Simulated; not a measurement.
**CH5AlFNO: an energy map over angle O2–Al3–N4 and dihedral O2–Al3–N4–H9**

A grid of calculations on CH5AlFNO, SMILES C[O][Al]([NH2])[F], to see where the energy is lowest and how it rises around there.

Program: an electronic-structure code. Level of theory: RKS PBE-D4/def2-TZVP. These are calculated values, not measurements.

## Step 1: The starting structure

SMILES `C[O][Al]([NH2])[F]`, 10 atoms, charge 0, spin multiplicity 1.

Atoms are counted from 1 here; the program's logs count them from 0.

Bond lengths: C1–O2 1.401 Å, C1–H6 1.114 Å, C1–H7 1.114 Å, C1–H8 1.115 Å, O2–Al3 1.701 Å, Al3–N4 1.766 Å, Al3–F5 1.677 Å, N4–H9 1.021 Å, N4–H10 1.021 Å. Angles: O2–C1–H6 110.8°, O2–C1–H7 110.6°, O2–C1–H8 113.4°, H6–C1–H7 107.1°, H6–C1–H8 107.4°, H7–C1–H8 107.4°, C1–O2–Al3 137.6°, O2–Al3–N4 119.4°, O2–Al3–F5 121.0°, N4–Al3–F5 119.6°, Al3–N4–H9 124.9°, Al3–N4–H10 124.4°, H9–N4–H10 110.8°.

As a file:

```
C    -1.03727    0.27182    1.67993
O    -0.24212   -0.25981    0.65654
Al    0.37676    0.24669   -0.84531
N     1.35961   -0.86906   -1.79823
F     0.06876    1.78788   -1.43098
H    -1.99744   -0.28734    1.76599
H    -0.51963    0.18539    2.66265
H    -1.29096    1.34712    1.53002
H     1.77169   -0.65362   -2.70671
H     1.59360   -1.82028   -1.51101
```

This geometry comes from a loose relaxation at PBE in a small basis, which is not shown.

## Step 3: Plan of the scan

The axes are (1) angle O2–Al3–N4: 9 values from 74.7 to 164.7 °; (2) dihedral O2–Al3–N4–H9: 10 values from −180 to 144 °, periodic.

Nothing else is relaxed (all other coordinates rigid). Energies count from the relaxed molecule at the same level. Points are written as (first, second).

(The set-up runs are not shown.)

## Step 4: The run at (119.7°, −36°)

input.yaml

```yaml
crystal:
  periodic: [false, false, false]
  atoms:
    - { symbol: C, position_ang: [-1.043561, 0.27707, 1.671481] }
    - { symbol: O, position_ang: [-0.247421, -0.314143, 0.662764] }
    - { symbol: Al, position_ang: [0.381001, 0.224862, -0.813208] }
    - { symbol: "N", position_ang: [1.35322, -0.866301, -1.799276] }
    - { symbol: F, position_ang: [0.092559, 1.776835, -1.351265] }
    - { symbol: H, position_ang: [-1.977234, -0.296221, 1.795474] }
    - { symbol: H, position_ang: [-0.503066, 0.259857, 2.63237] }
    - { symbol: H, position_ang: [-1.30968, 1.323791, 1.444724] }
    - { symbol: H, position_ang: [1.99922, -1.553421, -1.427511] }
    - { symbol: H, position_ang: [1.338995, -0.888642, -2.81287] }
basis:
  gaussian: { orbitals: def2-TZVP }
hamiltonian:
  xc: pbe
  dispersion: d4
output:
  forces: true
```

On the command line:

```
$ dft run input.yaml --threads 1 --pin off --max-ram 2560MiB --backend cpu --events-out ev --progress --plain --runs-dir out
```

The session goes on with these runs: all other points of the grid.

Q: Predict the outcome of this session. Wanted: lowest point; highest computed point; dipole moment; largest force on an atom.

As calculated:

```
                       quantity                                                                      value
                   lowest point                                                  (119.7°, −180°), 0 kJ/mol
         highest computed point                                 (74.7°, −72°), 266 kJ/mol above the lowest
              dipole moment (D)  0.95 at (108.5°, 0°) to 3.83 at (164.7°, −180°); 1.25 at the lowest point
largest force on an atom (eV/Å)  0.00 at (119.7°, −180°) to 5.56 at (164.7°, 0°); 0.00 at the lowest point
        time for the whole task                                           9.3 min on 1 thread, shared host
```

What this shows: The lowest computed point is at (119.7°, −180°), 0 kJ/mol from the relaxed molecule at the same level; the map holds 2 wells of about this depth. It is the only kind of minimum in the scanned range. The highest computed point, (74.7°, −72°), lies 266 kJ/mol above the lowest. On the interpolated surface the easiest way out of the lowest well to a well of the same energy at (119.7°, 0°) passes a barrier of about 30 kJ/mol. Round the minimum the two coordinates are nearly uncoupled.

Hardware for the timed run behind this: one thread of Arm Neoverse V2. The machine was shared with other jobs. The program was a development build.
